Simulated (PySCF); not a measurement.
# C3H8BN (SMILES BN(C)C=C) at 5 levels

Aim: a comparison of 5 runs (HF/3-21G, M06-2X/6-31G*, r2SCAN/6-31G*, SVWN5/6-311+G**, M06-2X/def2-SVPD) of C3H8BN. The job is set up through a Python script.

Program for the calculation: PySCF 2.14.0.

### Step 1. The structure to begin with

C3H8BN: 13 atoms, total charge 0, spin state singlet. SMILES: `BN(C)C=C`. The coordinates come from a PBE0-D4/def2-TZVP relaxation. This is one conformer, not always the lowest.

Bond lengths: B1–N2 1.399 Å, N2–C3 1.449 Å, N2–C4 1.395 Å, C4–C5 1.331 Å, B1–H6 1.195 Å, B1–H7 1.195 Å, C3–H8 1.094 Å, C3–H9 1.094 Å, C3–H10 1.087 Å, C4–H11 1.084 Å, C5–H12 1.082 Å, C5–H13 1.081 Å. Some angles: B1–N2–C3 122.3°, B1–N2–C4 121.2°, C3–N2–C4 116.5°, N2–C4–C5 126.4°, N2–B1–H6 118.5°, N2–B1–H7 119.0°, N2–C3–H8 110.7°, N2–C3–H9 110.7°, N2–C3–H10 109.1°, N2–C4–H11 112.9°.

### Step 2. Energy and gradient at HF/3-21G (run 1)

Input file run.py:

```python
import pyscf.grad
from pyscf import gto

system = gto.M(
    atom='''
B     -0.159400     0.370500    -1.851000
N      0.038300     0.124900    -0.488300
C      1.288400     0.426600     0.178700
C     -0.969900    -0.427900     0.300800
C     -0.894100    -0.703300     1.600300
H     -1.217900     0.095500    -2.333200
H      0.732500     0.845600    -2.488700
H      1.726000    -0.479300     0.608900
H      1.131200     1.145100     0.988800
H      1.983100     0.849700    -0.542900
H     -1.878000    -0.630300    -0.255600
H     -0.009800    -0.518600     2.195600
H     -1.750000    -1.133500     2.101700
''',
    max_memory=1860,
    basis='3-21g',
    verbose=4,
    charge=0,
)

hf = system.RHF()
hf.conv_tol = 1e-10
hf.kernel()
if not hf.converged:
    hf = hf.newton().run(hf.mo_coeff, hf.mo_occ)

etot = hf.e_tot
print('E(%s) = %.9f' % ('HF', etot))
grad = hf.Gradients().kernel()
hf.analyze()
```

Started as:

```
$ OMP_NUM_THREADS=1 python run.py
```

What it wrote:

```text
PySCF version 2.14.0

[... 83 lines left out ...]
Total Energy =                        -196.301651620192786
[... 7 lines left out ...]
MO #1   energy= -15.5121942625351  occ= 2
[... 5 lines left out ...]
MO #7   energy= -1.02303149089882  occ= 2
[... 5 lines left out ...]
MO #13  energy= -0.609474067235158 occ= 2
[... 5 lines left out ...]
MO #19  energy= -0.327950565827202 occ= 2
[... 5 lines left out ...]
MO #25  energy= 0.33104905975703   occ= 0
[... 5 lines left out ...]
MO #31  energy= 0.473405038467317  occ= 0
[... 5 lines left out ...]
MO #37  energy= 0.88654664405029   occ= 0
[... 5 lines left out ...]
MO #43  energy= 1.10185434529443   occ= 0
[... 5 lines left out ...]
MO #49  energy= 1.3590880435823    occ= 0
[... 5 lines left out ...]
MO #55  energy= 1.61879131333847   occ= 0
[... 5 lines left out ...]
MO #61  energy= 3.02229918774803   occ= 0
[... 38 lines left out ...]
pop of  4 C 1s            1.99975
pop of  4 C 2s            0.98971
pop of  4 C 3s            0.00194
pop of  4 C 2px           1.10738
pop of  4 C 2py           1.11657
pop of  4 C 2pz           1.06371
pop of  4 C 3px           0.00323
pop of  4 C 3py           0.00694
pop of  4 C 3pz           0.00874
pop of  5 H 1s            1.02580
pop of  5 H 2s            0.00303
pop of  6 H 1s            1.02418
pop of  6 H 2s            0.00308
pop of  7 H 1s            0.89875
pop of  7 H 2s            0.00976
pop of  8 H 1s            0.89875
pop of  8 H 2s            0.00976
pop of  9 H 1s            0.88561
pop of  9 H 2s            0.00988
pop of  10 H 1s           0.87982
pop of  10 H 2s           0.01161
pop of  11 H 1s           0.89163
pop of  11 H 2s           0.00947
pop of  12 H 1s           0.88629
pop of  12 H 2s           0.01023
 ** Mulliken atomic charges  **
charge of    0B =      0.05155
charge of    1N =     -0.21347
charge of    2C =     -0.13134
charge of    3C =      0.04889
charge of    4C =     -0.29797
charge of    5H =     -0.02883
charge of    6H =     -0.02726
charge of    7H =      0.09148
charge of    8H =      0.09148
charge of    9H =      0.10451
charge of   10H =      0.10857
charge of   11H =      0.09890
charge of   12H =      0.10347
Dipole moment(X, Y, Z, Debye):  0.64528,  0.01236,  0.95987
```

Run time: 5.4 s. Hardware: 1 thread of Intel Xeon at 2.70GHz, shared host; peak memory 0.13 GiB.

### Step 3. Energy and forces at M06-2X/6-31G(d) (spherical functions) (run 2)

Input file input.py:

```python
import pyscf.grad
from pyscf import gto, dft

system = gto.Mole()
system.atom = '''
B     -0.301222     0.700144    -3.497883
N      0.072377     0.236027    -0.922753
C      2.434723     0.806157     0.337694
C     -1.832845    -0.808614     0.568430
C     -1.689604    -1.329044     3.024129
H     -2.301497     0.180469    -4.409109
H      1.384224     1.597952    -4.702961
H      3.261667    -0.905746     1.150654
H      2.137658     2.163925     1.868561
H      3.747516     1.605700    -1.025932
H     -3.548906    -1.191094    -0.483014
H     -0.018519    -0.980012     4.149083
H     -3.307021    -2.142005     3.971637
'''
system.unit = 'bohr'
system.max_memory = 1860
system.verbose = 3
system.basis = '6-31g*'
system.charge = 0
system.build()

calc0 = dft.RKS(system, xc='m06-2x')
calc0.grids.level = 5
calc0.conv_tol = 1e-10
calc0.kernel()
if not calc0.converged:
    calc0 = calc0.newton().run(calc0.mo_coeff, calc0.mo_occ)

e_tot = calc0.e_tot
print('E(%s) = %.9f' % ('M06-2X', e_tot))
grad = calc0.Gradients().kernel()
dip = calc0.dip_moment()
pop, q = calc0.mulliken_pop()
```

Started as:

```
$ OMP_NUM_THREADS=1 python input.py
```

What it wrote:

```text
converged SCF energy = -198.635286324734
[... 9 lines left out ...]
Dipole moment(X, Y, Z, Debye):  0.62771, -0.01169,  1.03475
[... 61 lines left out ...]
pop of  4 C 2py           0.61293
pop of  4 C 2pz           0.74179
pop of  4 C 3px           0.34091
pop of  4 C 3py           0.48125
pop of  4 C 3pz           0.26155
pop of  4 C 3dxy          0.00240
pop of  4 C 3dyz          0.00556
pop of  4 C 3dz^2         0.00630
pop of  4 C 3dxz          0.01046
pop of  4 C 3dx2-y2       0.00317
pop of  5 H 1s            0.52064
pop of  5 H 2s            0.51461
pop of  6 H 1s            0.52023
pop of  6 H 2s            0.51273
pop of  7 H 1s            0.52282
pop of  7 H 2s            0.30066
pop of  8 H 1s            0.52282
pop of  8 H 2s            0.30068
pop of  9 H 1s            0.52364
pop of  9 H 2s            0.28742
pop of  10 H 1s           0.52777
pop of  10 H 2s           0.29672
pop of  11 H 1s           0.52354
pop of  11 H 2s           0.31833
pop of  12 H 1s           0.52355
pop of  12 H 2s           0.30962
 ** Mulliken atomic charges  **
charge of    0B =      0.09409
charge of    1N =     -0.34793
charge of    2C =     -0.35740
charge of    3C =      0.06706
charge of    4C =     -0.43003
charge of    5H =     -0.03525
charge of    6H =     -0.03296
charge of    7H =      0.17652
charge of    8H =      0.17649
charge of    9H =      0.18894
charge of   10H =      0.17551
charge of   11H =      0.15813
charge of   12H =      0.16683
```

It took 94 s on 1 thread of Intel Xeon at 2.70GHz, shared host; peak memory 0.88 GiB.

Runs 3 to 4 aren't shown in full; the table further down has their settings and results.

### Step 4. Energy and forces at M06-2X/def2-SVPD (run 5)

input.py: that of step 3 with these lines changed.

```diff
@@ -3,4 +3,4 @@
 
-system = gto.Mole()
-system.atom = '''
+molecule = gto.M(
+    atom='''
 B     -0.301222     0.700144    -3.497883
@@ -18,13 +18,14 @@
 H     -3.307021    -2.142005     3.971637
-'''
-system.unit = 'bohr'
-system.max_memory = 1860
-system.verbose = 3
-system.basis = '6-31g*'
-system.charge = 0
-system.build()
+''',
+    basis='def2-svpd',
+    max_memory=1860,
+    charge=0,
+    unit='bohr',
+    verbose=4,
+    spin=0,
+)
 
-calc0 = dft.RKS(system, xc='m06-2x')
+calc0 = dft.RKS(molecule, xc='m06-2x')
+calc0.conv_tol = 1e-10
 calc0.grids.level = 5
-calc0.conv_tol = 1e-10
 calc0.kernel()
@@ -33,4 +34,4 @@
 
-e_tot = calc0.e_tot
-print('E(%s) = %.9f' % ('M06-2X', e_tot))
+e_final = calc0.e_tot
+print('E = %.10f Eh' % e_final)
 grad = calc0.Gradients().kernel()
```

Started as:

```
$ OMP_NUM_THREADS=1 python input.py
```

What it wrote:

```text
PySCF version 2.14.0

[... 84 lines left out ...]
converged SCF energy = -198.500912434542
[... 13 lines left out ...]
Dipole moment(X, Y, Z, Debye):  0.67696,  0.02786,  0.94241
[... 139 lines left out ...]
pop of  9 H 3py          -0.01211
pop of  9 H 3pz           0.05319
pop of  10 H 1s           0.77712
pop of  10 H 2s           0.37485
pop of  10 H 2px          0.01194
pop of  10 H 2py          0.00389
pop of  10 H 2pz          0.00604
pop of  10 H 3px          0.01858
pop of  10 H 3py          0.00223
pop of  10 H 3pz         -0.06733
pop of  11 H 1s           0.76746
pop of  11 H 2s           0.02772
pop of  11 H 2px          0.01120
pop of  11 H 2py          0.00499
pop of  11 H 2pz          0.00704
pop of  11 H 3px          0.00103
pop of  11 H 3py          0.01603
pop of  11 H 3pz          0.01298
pop of  12 H 1s           0.77149
pop of  12 H 2s           0.33799
pop of  12 H 2px          0.01100
pop of  12 H 2py          0.00664
pop of  12 H 2pz          0.00595
pop of  12 H 3px          0.01376
pop of  12 H 3py          0.03166
pop of  12 H 3pz         -0.02917
 ** Mulliken atomic charges  **
charge of    0B =     -0.44444
charge of    1N =     -0.93508
charge of    2C =      0.81029
charge of    3C =      0.31418
charge of    4C =      0.03976
charge of    5H =      0.23690
charge of    6H =      0.28228
charge of    7H =      0.14391
charge of    8H =      0.14431
charge of    9H =     -0.46705
charge of   10H =     -0.12731
charge of   11H =      0.15155
charge of   12H =     -0.14931
```

Run time: 3.9 min. Hardware: 1 thread of Intel Xeon at 2.70GHz, shared host; peak memory 2.1 GiB.

### Step 5. Overview of the runs

```csv
run,level,integration grid,energy (Eh),dipole moment (D),HOMO energy (eV),LUMO energy (eV),wall time
1,HF/3-21G,–,-196.301652,1.16,-8.92,3.76,5.4 s
2,M06-2X/6-31G* (spherical functions),5,-198.635286,1.21,-7.66,0.94,94 s
3,r2SCAN/6-31G* (spherical functions),5,-198.597959,1.36,-5.65,-0.76,91 s
4,SVWN5/6-311+G**,5,-196.932710,1.41,-5.98,-1.75,1.9 min
5,M06-2X/def2-SVPD,5,-198.500912,1.16,-7.91,0.43,3.9 min
```

### Step 6. Summary of results

| quantity | value |
| --- | --- |
| run 5: total energy | -198.50091 Eh |
| run 5: dipole moment | 1.16 D |
| run 5: HOMO energy | -7.91 eV |
| run 5: LUMO energy | 0.43 eV |
| run 5: HOMO–LUMO gap | 8.34 eV |
| run 5: largest force on an atom | 0.243 eV/Å |

**Reading.** The dipole moment (its size) runs from 1.16 D (HF/3-21G) to 1.41 D (SVWN5/6-311+G**). The two ends differ in method and basis. The HOMO–LUMO gap runs from 4.23 eV (SVWN5/6-311+G**) to 12.69 eV (HF/3-21G). Totals of different functionals can't be ranked against each other. All runs together took 8.9 min, the longest 3.9 min.
